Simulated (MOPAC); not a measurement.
# BGeSiNH5F: PM6-D3

Aim: the vertical ionisation energy of BGeSiNH5F at PM6-D3, from 2 runs. 

The results are computed with MOPAC 23.2.5.

7 further runs of the same task are left out: 7 set aside as unsound or not needed.

## Step 1: Starting point

BGeSiNH5F: 10 atoms, total charge 0, spin state singlet. The shape was relaxed beforehand at PM6-D3.

Bond lengths: F1–B2 1.286 Å, B2–N3 1.314 Å, N3–Si4 1.941 Å, Si4–Ge5 1.890 Å, N3–H6 1.025 Å, Si4–H7 1.497 Å, Si4–H8 1.497 Å, Ge5–H9 1.541 Å, Ge5–H10 1.541 Å. Some angles: F1–B2–N3 178.9°, B2–N3–Si4 124.5°, N3–Si4–Ge5 116.6°, B2–N3–H6 121.9°, Si4–N3–H6 113.6°, N3–Si4–H7 93.7°, N3–Si4–H8 93.7°, Ge5–Si4–H7 120.7°, Ge5–Si4–H8 120.7°, Si4–Ge5–H9 126.8°.

## Step 2: The harmonic vibrations at PM6-D3

run.mop

```
PM6-D3 THERMO(298,398,100) FORCE AUX(PRECISION=9) THREADS=1

F[B]1N[SiH2][GeH2]1
F 0.209663 1 -0.183707 1 3.100317 1
B 0.347529 1 -0.694793 1 1.928186 1
N 0.479576 1 -1.194786 1 0.720004 1
Si 0.045486 1 -0.243943 1 -0.915670 1
Ge -0.609694 1 1.518426 1 -0.720839 1
H 0.830044 1 -2.144855 1 0.562043 1
H 1.386110 1 -0.496799 1 -1.532758 1
H -0.840596 1 -1.336064 1 -1.429615 1
H -2.086749 1 1.949344 1 -0.630861 1
H 0.218431 1 2.818196 1 -0.737372 1
```

Run with:

```console
$ mopac run.mop
```

run.out:

```text
MOPAC v23.2.5
PM6-D3 CALCULATION RESULTS

 *  PM6-D3     - CORRECT DISPERSION USING D3 METHOD
 *  FORCE      - FORCE CALCULATION SPECIFIED
 *  THREADS=1  - MULTI-THREADING NOT USED
 *  AUX        - OUTPUT AUXILIARY INFORMATION
 *  THERMO     - THERMODYNAMIC QUANTITIES TO BE CALCULATED
PM6-D3 THERMO(298,398,100) FORCE AUX(PRECISION=9) THREADS=1

 F[B]1N[SiH2][GeH2]1
   ATOM   CHEMICAL          X               Y               Z
  NUMBER   SYMBOL      (ANGSTROMS)     (ANGSTROMS)     (ANGSTROMS)

     1       F          0.20966300  *  -0.18370700  *   3.10031700  *
     2       B          0.34752900  *  -0.69479300  *   1.92818600  *
     3       N          0.47957600  *  -1.19478600  *   0.72000400  *
[... 6 lines of this table left out ...]
    10       H          0.21843100  *   2.81819600  *  -0.73737200  *

          CARTESIAN COORDINATES

    NO.       ATOM           X           Y           Z

     1         F          0.2097     -0.1837      3.1003
     2         B          0.3475     -0.6948      1.9282
     3         N          0.4796     -1.1948      0.7200
[... 6 lines of this table left out ...]
    10         H          0.2184      2.8182     -0.7374

           Empirical Formula: H5 N F B Si Ge  =    10 atoms

      MOLECULAR POINT GROUP   :   Cs

      RHF CALCULATION, NO. OF DOUBLY OCCUPIED LEVELS = 14

          HEAT OF FORMATION =     160.874923 KCALS/MOLE

          CARTESIAN COORDINATE DERIVATIVES

   NUMBER  ATOM         X            Y            Z

     1       F     -0.002789     0.003252     0.001452
     2       B      0.002100    -0.004249    -0.000756
     3       N     -0.000696     0.002827    -0.003058
[... 6 lines of this table left out ...]
    10       H     -0.001083    -0.000492     0.000824

 DIPOLE           X         Y         Z       TOTAL
 POINT-CHG.    -1.409    -9.013     0.013     9.123
 HYBRID        -1.421     0.077    -0.001     1.423
 SUM           -2.830    -8.936     0.013     9.373

          GRADIENT NORM =   0.00903

          MOLECULAR WEIGHT =  149.53

          ROTATIONAL CONSTANTS IN CM(-1)

          A =    0.14292043   B =    0.04284398   C =    0.03374424

           PRINCIPAL MOMENTS OF INERTIA IN UNITS OF 10**(-40)*GRAM-CM**2

          A =      195.8625   B =      653.3649   C =      829.5564

          ORIENTATION OF MOLECULE IN FORCE CALCULATION

    NO.       ATOM         X         Y         Z

     1          F      -2.4574   -1.9724    0.0028
     2          B      -1.1713   -1.9724    0.0028
     3          N       0.1426   -1.9463    0.0028
[... 6 lines of this table left out ...]
    10          H      -0.1519    2.1409    1.2295

    FIRST DERIVATIVES WILL BE USED IN THE CALCULATION OF SECOND DERIVATIVES

          ESTIMATED TIME TO COMPLETE CALCULATION =        0.70 SECONDS

    FOR POINT-GROUP Cs   THERE ARE   2 UNIQUE SYMMETRY FUNCTIONS.

 STEP:   1 TIME =     0.01 SECS, INTEGRAL =      0.01 TIME LEFT: 172799.98
 STEP:   2 TIME =     0.01 SECS, INTEGRAL =      0.02 TIME LEFT: 172799.97
 STEP:   3 TIME =     0.01 SECS, INTEGRAL =      0.03 TIME LEFT: 172799.96
 STEP:   4 TIME =     0.01 SECS, INTEGRAL =      0.04 TIME LEFT: 172799.95
 STEP:   5 TIME =     0.01 SECS, INTEGRAL =      0.05 TIME LEFT: 172799.93
 STEP:   6 TIME =     0.01 SECS, INTEGRAL =      0.07 TIME LEFT: 172799.92
 STEP:   7 TIME =     0.01 SECS, INTEGRAL =      0.07 TIME LEFT: 172799.91
 STEP:   8 TIME =     0.01 SECS, INTEGRAL =      0.09 TIME LEFT: 172799.90
 STEP:   9 TIME =     0.01 SECS, INTEGRAL =      0.10 TIME LEFT: 172799.89
 STEP:  10 TIME =     0.01 SECS, INTEGRAL =      0.11 TIME LEFT: 172799.88
 STEP:  11 TIME =     0.01 SECS, INTEGRAL =      0.12 TIME LEFT: 172799.87
 STEP:  12 TIME =     0.01 SECS, INTEGRAL =      0.13 TIME LEFT: 172799.86
 STEP:  13 TIME =     0.01 SECS, INTEGRAL =      0.14 TIME LEFT: 172799.85
 STEP:  14 TIME =     0.01 SECS, INTEGRAL =      0.15 TIME LEFT: 172799.84
 STEP:  15 TIME =     0.01 SECS, INTEGRAL =      0.16 TIME LEFT: 172799.83
 STEP:  16 TIME =     0.01 SECS, INTEGRAL =      0.17 TIME LEFT: 172799.82
 STEP:  17 TIME =     0.01 SECS, INTEGRAL =      0.18 TIME LEFT: 172799.81
 STEP:  18 TIME =     0.01 SECS, INTEGRAL =      0.19 TIME LEFT: 172799.80
 STEP:  19 TIME =     0.01 SECS, INTEGRAL =      0.20 TIME LEFT: 172799.79
 STEP:  20 TIME =     0.01 SECS, INTEGRAL =      0.21 TIME LEFT: 172799.78
 STEP:  21 TIME =     0.01 SECS, INTEGRAL =      0.21 TIME LEFT: 172799.77
 STEP:  22                       INTEGRAL =      0.21 TIME LEFT: 172799.77
 STEP:  23                       INTEGRAL =      0.21 TIME LEFT: 172799.77
 STEP:  24                       INTEGRAL =      0.21 TIME LEFT: 172799.77
 STEP:  25 TIME =     0.01 SECS, INTEGRAL =      0.22 TIME LEFT: 172799.77
 STEP:  26 TIME =     0.01 SECS, INTEGRAL =      0.23 TIME LEFT: 172799.75
 STEP:  27 TIME =     0.01 SECS, INTEGRAL =      0.24 TIME LEFT: 172799.75
 STEP:  28                       INTEGRAL =      0.24 TIME LEFT: 172799.75
 STEP:  29                       INTEGRAL =      0.24 TIME LEFT: 172799.75
 STEP:  30                       INTEGRAL =      0.24 TIME LEFT: 172799.75

(To convert to Hartree/Bohr^2, multiply by (10^(-21) x N x a0^2)/(4.184 x 627.51) =  0.0642)

           FORCE MATRIX IN MILLIDYNES/ANGSTROM

                  F  1       B  2       N  3      Si  4      Ge  5       H  6
 ------------------------------------------------------------------------------
     F    1   7.497059
     B    2   6.908051  15.347025
     N    3   0.740802   7.332673  10.851358
    Si    4   0.175500   0.918022   1.183616   6.416350
[... 5 lines of this table left out ...]
     H   10   0.009470   0.036686   0.024616   0.261700   2.711658   0.006529

[... 7 lines left out ...]
          HEAT OF FORMATION =     160.874923 KCALS/MOLE
[... 35 lines left out ...]
           MASS-WEIGHTED COORDINATE ANALYSIS (NORMAL COORDINATES)
[... 35 lines left out ...]
 TRANSITION DIPOLE   0.3541         Si 4 -- Ge 5         +17.1% (400.9%)      0.0%
[... 7 lines left out ...]
 TRANSITION DIPOLE   0.5626         B  2 -- N  3         +23.2% (291.3%)      1.7%
[... 7 lines left out ...]
 TRANSITION DIPOLE   0.2390         Ge 5 -- H 10         +40.1% (126.1%)      0.6%
[... 7 lines left out ...]
 TRANSITION DIPOLE   0.6997         B  2 -- N  3         +24.6% (195.8%)      5.2%
[... 7 lines left out ...]
 TRANSITION DIPOLE   0.4902         Ge 5 -- H 10         +41.9% (131.3%)      2.6%
[... 7 lines left out ...]
 TRANSITION DIPOLE   1.8317         F  1 -- B  2         +44.6% ( 87.8%)      0.0%
[... 7 lines left out ...]
 TRANSITION DIPOLE   1.4863         N  3 -- Si 4         +21.7% (100.3%)      2.1%
[... 7 lines left out ...]
 TRANSITION DIPOLE   0.6986         N  3 -- Si 4         +21.5% ( 82.4%)     77.6%
[... 7 lines left out ...]
 TRANSITION DIPOLE   0.4502         Si 4 -- H  8         +17.2% ( 52.0%)      8.5%
[... 7 lines left out ...]
 TRANSITION DIPOLE   1.4450         Ge 5 -- H 10         +27.9% ( 51.8%)      0.0%
[... 7 lines left out ...]
 TRANSITION DIPOLE   2.6328         N  3 -- Si 4         +35.0% (102.0%)     75.8%
[... 7 lines left out ...]
 TRANSITION DIPOLE   1.3560         Si 4 -- H  7         +31.7% ( 72.0%)     13.0%
[... 5 lines left out ...]
 VIBRATION         13    7A"          ATOM PAIR      ENERGY CONTRIBUTION    RADIAL
 FREQUENCY           708.68         Si 4 -- H  7         +48.8% ( 73.7%)      0.0%
 TRANSITION DIPOLE   0.0338         Si 4 -- H  8         +48.8% ( 73.7%)      0.0%
 TRAVEL (Ang.)       0.4526         N  3 -- H  6          +0.9% (  9.7%)      0.0%
 REDUCED MASS        0.4645         Ge 5 -- H  9          +0.4% (  6.4%)     19.1%
 EFFECTIVE MASS      1.3045
 FORCE CONSTANT      0.1375

 VIBRATION         14    7A'          ATOM PAIR      ENERGY CONTRIBUTION    RADIAL
 FREQUENCY           766.50         Ge 5 -- H  9         +49.2% ( 54.5%)      0.9%
 TRANSITION DIPOLE   0.5555         Ge 5 -- H 10         +49.2% ( 54.5%)      0.9%
 TRAVEL (Ang.)       0.4212         Si 4 -- H  7          +0.5% (  5.2%)     10.7%
 REDUCED MASS        0.4959         Si 4 -- H  8          +0.5% (  5.2%)     10.8%
 EFFECTIVE MASS      1.2857
 FORCE CONSTANT      0.1717

 VIBRATION         15    8A'          ATOM PAIR      ENERGY CONTRIBUTION    RADIAL
 FREQUENCY           793.42         Si 4 -- H  8         +39.8% ( 64.2%)      0.0%
 TRANSITION DIPOLE   1.5123         Si 4 -- H  7         +39.8% ( 64.2%)      0.0%
 TRAVEL (Ang.)       0.4148         B  2 -- N  3          +6.7% ( 26.5%)     85.9%
 REDUCED MASS        0.4939         N  3 -- Si 4          +5.6% ( 24.2%)     84.5%
 EFFECTIVE MASS      3.0347
 FORCE CONSTANT      0.1832

 VIBRATION         16    9A'          ATOM PAIR      ENERGY CONTRIBUTION    RADIAL
 FREQUENCY           916.22         Si 4 -- H  8         +38.9% ( 56.5%)      1.1%
 TRANSITION DIPOLE   0.7738         Si 4 -- H  7         +38.9% ( 56.5%)      1.1%
 TRAVEL (Ang.)       0.3942         N  3 -- Si 4          +6.4% ( 23.0%)     87.9%
 REDUCED MASS        0.4736         N  3 -- H  6          +5.3% ( 21.0%)      2.5%
 EFFECTIVE MASS      2.6351
 FORCE CONSTANT      0.2342

 VIBRATION         17   10A'          ATOM PAIR      ENERGY CONTRIBUTION    RADIAL
 FREQUENCY           950.16         N  3 -- H  6         +30.5% ( 74.3%)     98.7%
 TRANSITION DIPOLE   0.7307         F  1 -- B  2         +26.0% ( 68.5%)     98.3%
 TRAVEL (Ang.)       0.1324         N  3 -- Si 4         +23.3% ( 64.8%)     22.0%
 REDUCED MASS        4.0512         B  2 -- N  3         +16.4% ( 54.4%)     90.9%
 EFFECTIVE MASS     12.4350
 FORCE CONSTANT      2.1549

 VIBRATION         18   11A'          ATOM PAIR      ENERGY CONTRIBUTION    RADIAL
 FREQUENCY          1065.72         N  3 -- H  6         +68.8% ( 92.8%)      0.0%
 TRANSITION DIPOLE   1.1790         N  3 -- Si 4         +13.7% ( 41.4%)     69.5%
 TRAVEL (Ang.)       0.2328         B  2 -- N  3         +13.2% ( 40.6%)     40.5%
 REDUCED MASS        1.1677         F  1 -- B  2          +2.7% ( 18.5%)     43.6%
 EFFECTIVE MASS      4.1602
 FORCE CONSTANT      0.7814

 VIBRATION         19   12A'          ATOM PAIR      ENERGY CONTRIBUTION    RADIAL
 FREQUENCY          1779.45         B  2 -- N  3         +50.8% ( 92.1%)     99.9%
 TRANSITION DIPOLE   6.7838         F  1 -- B  2         +42.2% ( 84.0%)    100.0%
 TRAVEL (Ang.)       0.0761         N  3 -- Si 4          +3.6% ( 24.6%)     20.1%
 REDUCED MASS        6.5424         N  3 -- H  6          +3.3% ( 23.7%)     38.5%
 EFFECTIVE MASS     11.7091
 FORCE CONSTANT     12.2056

 VIBRATION         20   13A'          ATOM PAIR      ENERGY CONTRIBUTION    RADIAL
 FREQUENCY          2105.86         Si 4 -- H  7         +49.9% ( 70.6%)     97.6%
 TRANSITION DIPOLE   0.2502         Si 4 -- H  8         +49.9% ( 70.6%)     97.6%
 TRAVEL (Ang.)       0.2542         N  3 -- Si 4          +0.1% (  3.5%)      0.6%
 REDUCED MASS        0.4957         Si 4 -- Ge 5          +0.1% (  3.5%)     68.5%
 EFFECTIVE MASS      1.2274
 FORCE CONSTANT      1.2950

 VIBRATION         21    8A"          ATOM PAIR      ENERGY CONTRIBUTION    RADIAL
 FREQUENCY          2115.18         Si 4 -- H  8         +49.8% ( 70.9%)     98.4%
 TRANSITION DIPOLE   0.0212         Si 4 -- H  7         +49.8% ( 70.9%)     98.4%
 TRAVEL (Ang.)       0.2503         Si 4 -- Ge 5          +0.2% (  4.7%)      0.0%
 REDUCED MASS        0.5089         N  3 -- Si 4          +0.2% (  4.7%)      0.0%
 EFFECTIVE MASS      1.3914
 FORCE CONSTANT      1.3416

 VIBRATION         22    9A"          ATOM PAIR      ENERGY CONTRIBUTION    RADIAL
 FREQUENCY          2234.70         Ge 5 -- H 10         +50.0% ( 71.9%)     99.5%
 TRANSITION DIPOLE   0.9666         Ge 5 -- H  9         +50.0% ( 71.9%)     99.5%
 TRAVEL (Ang.)       0.2443
 REDUCED MASS        0.5056
 EFFECTIVE MASS      1.2571
 FORCE CONSTANT      1.4876

 VIBRATION         23   14A'          ATOM PAIR      ENERGY CONTRIBUTION    RADIAL
 FREQUENCY          2308.45         Ge 5 -- H  9         +50.0% ( 69.4%)     99.6%
 TRANSITION DIPOLE   0.7825         Ge 5 -- H 10         +50.0% ( 69.4%)     99.6%
 TRAVEL (Ang.)       0.2417
 REDUCED MASS        0.5001
 EFFECTIVE MASS      1.1240
 FORCE CONSTANT      1.5702

 VIBRATION         24   15A'          ATOM PAIR      ENERGY CONTRIBUTION    RADIAL
 FREQUENCY          2718.95         N  3 -- H  6         +98.6% (100.0%)    100.0%
 TRANSITION DIPOLE   1.2754         N  3 -- Si 4          +0.7% (  8.5%)      9.1%
 TRAVEL (Ang.)       0.1624         B  2 -- N  3          +0.7% (  8.3%)     33.9%
 REDUCED MASS        0.9406
 EFFECTIVE MASS      1.3873
 FORCE CONSTANT      4.0971

      SYMMETRY NUMBER FOR POINT-GROUP Cs  =  1

          SYSTEM IS A GROUND STATE

 F[B]1N[SiH2][GeH2]1

          MOLECULE IS NOT LINEAR

          THERE ARE 24 GENUINE VIBRATIONS IN THIS SYSTEM
          THIS THERMODYNAMICS CALCULATION IS LIMITED TO
          MOLECULES WHICH HAVE NO INTERNAL ROTATIONS

                    CALCULATED THERMODYNAMIC PROPERTIES
                                          *
   TEMP. (K)   PARTITION FUNCTION   H.O.F.    ENTHALPY  HEAT CAPACITY ENTROPY
                                   KCAL/MOL   CAL/MOLE    CAL/K/MOL  CAL/K/MOL

 298.00  VIB.     0.1191D+03                  3355.1845    22.0155    20.7575
         ROT.     0.3676D+06                   888.2803     2.9808    28.4461
         INT.     0.4377D+08                  4243.4648    24.9963    49.2036
[... 13 lines of this table left out ...]
         TOT.                      164.110    8958.8565    34.4730    99.4477

   *: NOTE: HEATS OF FORMATION ARE RELATIVE TO THE
            ELEMENTS IN THEIR STANDARD STATE AT 298K
              (=  Standard Enthalpy of Formation).

            Hvib:  Zero-point energy is not included.
                   frequencies of less than zero cm-1 are not included.
            Hrot = (3/2)RT
            Htra = (3/2)RT + pV = (5/2)RT

            Heat capacity is Cp, not Cv

           FORCE CONSTANT IN CARTESIAN COORDINATES (Millidynes/A)

    ATOM   CHEMICAL       X               Y               Z
   NUMBER   SYMBOL  FORCE CONSTANT  FORCE CONSTANT  FORCE CONSTANT

      1       F        7.492393        0.210620        0.199472
      2       B       15.280070        1.232764        0.687789
      3       N        9.721371        4.506959        0.716980
[... 6 lines of this table left out ...]
     10       H        0.302584        0.995235        2.005887

 *                    *
 * JOB ENDED NORMALLY *
 *                    *

 TOTAL JOB TIME:             0.27 SECONDS

 == MOPAC DONE ==
```

Wall time 0.3 s (1 thread of Arm Neoverse N1, shared host).

(Part 1 of 2 ends here.)
